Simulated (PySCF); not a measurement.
# SiN2H4F (SMILES N[Si](N)F) at 6 levels

Wanted: a comparison of 6 runs (U-r2SCAN/def2-SVPD, U-wB97X/def2-SVPD, UB3LYP/def2-SVPD, UCAM-B3LYP/def2-SVPD, UM06-2X/def2-SVPD, UM06-L/def2-SVPD) of SiN2H4F. The job is set up through a Python script.

The results are computed with PySCF 2.14.0.

**1. The system as given**

SiN2H4F has 8 atoms, charge 0, and is taken as a doublet. SMILES: `N[Si](N)F`. One bond was lengthened or shortened from a relaxed shape.

Bond lengths: N1–Si2 1.712 Å, Si2–N3 1.701 Å, Si2–F4 1.611 Å, N1–H5 1.159 Å, N1–H6 1.008 Å, N3–H7 1.005 Å, N3–H8 1.009 Å. Angles: N1–Si2–N3 106.6°, N1–Si2–F4 103.4°, N3–Si2–F4 115.9°, Si2–N1–H5 119.3°, Si2–N1–H6 119.1°, Si2–N3–H7 121.7°, Si2–N3–H8 121.3°, H5–N1–H6 111.5°, H7–N3–H8 112.7°.

**2. A single-point energy at U-r2SCAN/def2-SVPD (run 1)**

job.py reads:

```python
from pyscf import gto, dft

mol = gto.Mole()
mol.atom = '''
N       -0.737365       0.983880      -0.239111
Si       0.594735      -0.068320      -0.460511
N        0.857835      -0.840920       1.031489
F        0.122835      -1.018820      -1.673211
H       -1.331700       1.348900      -1.165000
H       -0.686265       1.697080       0.470989
H        1.726135      -1.302420       1.241289
H        0.088635      -1.189920       1.583989
'''
mol.spin = 1
mol.basis = 'def2-svpd'
mol.charge = 0
mol.max_memory = 1860
mol.verbose = 3
mol.build()

mf = dft.UKS(mol)
mf.xc = 'r2scan'
mf.conv_tol = 1e-10
mf.grids.level = 5
mf.kernel()
if not mf.converged:
    mf = mf.newton().run(mf.mo_coeff, mf.mo_occ)

e_final = mf.e_tot
print(f'total energy: {e_final:.8f} hartree')
```

Started as:

```
$ OMP_NUM_THREADS=1 python job.py
```

The log of the run:

```text
WARN: HOMO -0.172550579827443 >= LUMO -0.172550579827445

converged SCF energy = -500.948508778105  <S^2> = 0.75266049  2S+1 = 2.0026587
total energy: -500.94850878 hartree
```

Wall time 2.1 min (1 thread of Arm Neoverse V2, shared host); peak memory 0.72 GiB.

**3. A single-point energy at U-wB97X/def2-SVPD (run 2)**

input.py reads:

```python
from pyscf import gto, dft

mol = gto.Mole()
mol.atom = '''
N       -0.737365       0.983880      -0.239111
Si       0.594735      -0.068320      -0.460511
N        0.857835      -0.840920       1.031489
F        0.122835      -1.018820      -1.673211
H       -1.331700       1.348900      -1.165000
H       -0.686265       1.697080       0.470989
H        1.726135      -1.302420       1.241289
H        0.088635      -1.189920       1.583989
'''
mol.verbose = 4
mol.basis = 'def2-svpd'
mol.max_memory = 1860
mol.spin = 1
mol.charge = 0
mol.build()

mf = dft.UKS(mol)
mf.xc = 'wb97x'
mf.conv_tol = 1e-10
mf.grids.level = 5
mf.kernel()
if not mf.converged:
    mf = mf.newton().run(mf.mo_coeff, mf.mo_occ)

etot = mf.e_tot
print(f'total energy: {etot:.8f} hartree')
```

Started as:

```
$ OMP_NUM_THREADS=1 python input.py
```

The log of the run:

```text
PySCF version 2.14.0

[... 56 lines left out ...]
WARN: HOMO -0.150113003003646 >= LUMO -0.150113003003647
[... 54 lines left out ...]
converged SCF energy = -501.016773789506  <S^2> = 0.75207733  2S+1 = 2.0020763
total energy: -501.01677379 hartree
```

Wall time 65 s (1 thread of Arm Neoverse V2, shared host); peak memory 0.68 GiB.

Runs 3 to 5 aren't shown in full; the table further down has their settings and results.

**4. A single-point energy at UM06-L/def2-SVPD (run 6)**

job.py reads:

```python
from pyscf import gto, dft

mol = gto.M(
    atom=[
    ('N', (-0.737365, 0.983880, -0.239111)),
    ('Si', (0.594735, -0.068320, -0.460511)),
    ('N', (0.857835, -0.840920, 1.031489)),
    ('F', (0.122835, -1.018820, -1.673211)),
    ('H', (-1.331700, 1.348900, -1.165000)),
    ('H', (-0.686265, 1.697080, 0.470989)),
    ('H', (1.726135, -1.302420, 1.241289)),
    ('H', (0.088635, -1.189920, 1.583989)),
],
    spin=1,
    max_memory=1860,
    verbose=3,
    charge=0,
    basis='def2-svpd',
)

ks = dft.UKS(mol)
ks.xc = 'm06-l'
ks.grids.level = 5
ks.conv_tol = 1e-10
ks.kernel()
if not ks.converged:
    ks = ks.newton().run(ks.mo_coeff, ks.mo_occ)

energy = ks.e_tot
print('Final energy', energy)
```

Started as:

```
$ OMP_NUM_THREADS=1 python job.py
```

The log of the run:

```text
WARN: HOMO -0.174952495178924 >= LUMO -0.174952495178926

converged SCF energy = -501.036601469378  <S^2> = 0.75272584  2S+1 = 2.002724
Final energy -501.0366014693777
```

Wall time 1.9 min (1 thread of Arm Neoverse V2, shared host); peak memory 0.72 GiB.

**5. Overview of the runs**

```csv
run,level,energy (Eh),dipole moment (D),HOMO energy (eV),LUMO energy (eV),wall time
1,U-r2SCAN/def2-SVPD,-500.948509,1.98,-4.80,-2.19,2.1 min
2,U-wB97X/def2-SVPD,-501.016774,1.98,-7.89,-0.60,65 s
3,UB3LYP/def2-SVPD,-501.097076,1.99,-5.42,-2.25,49 s
4,UCAM-B3LYP/def2-SVPD,-501.013092,1.99,-6.96,-1.03,67 s
5,UM06-2X/def2-SVPD,-500.976466,1.95,-6.63,-2.26,2.1 min
6,UM06-L/def2-SVPD,-501.036601,1.96,-4.60,-2.65,1.9 min
```

**6. Summary of results**

| quantity | value |
| --- | --- |
| run 6: total energy | -501.03660 Eh |
| run 6: dipole moment | 1.96 D |
| run 6: HOMO energy (highest over α and β) | -4.60 eV |
| run 6: LUMO energy (lowest over α and β) | -2.65 eV |
| run 6: ⟨S²⟩ | 0.753 |

**Reading.** The dipole moment (its size) runs from 1.95 D (UM06-2X/def2-SVPD) to 1.99 D (UCAM-B3LYP/def2-SVPD). Totals of different functionals can't be ranked against each other. All runs together took 9.2 min, the longest 2.1 min.
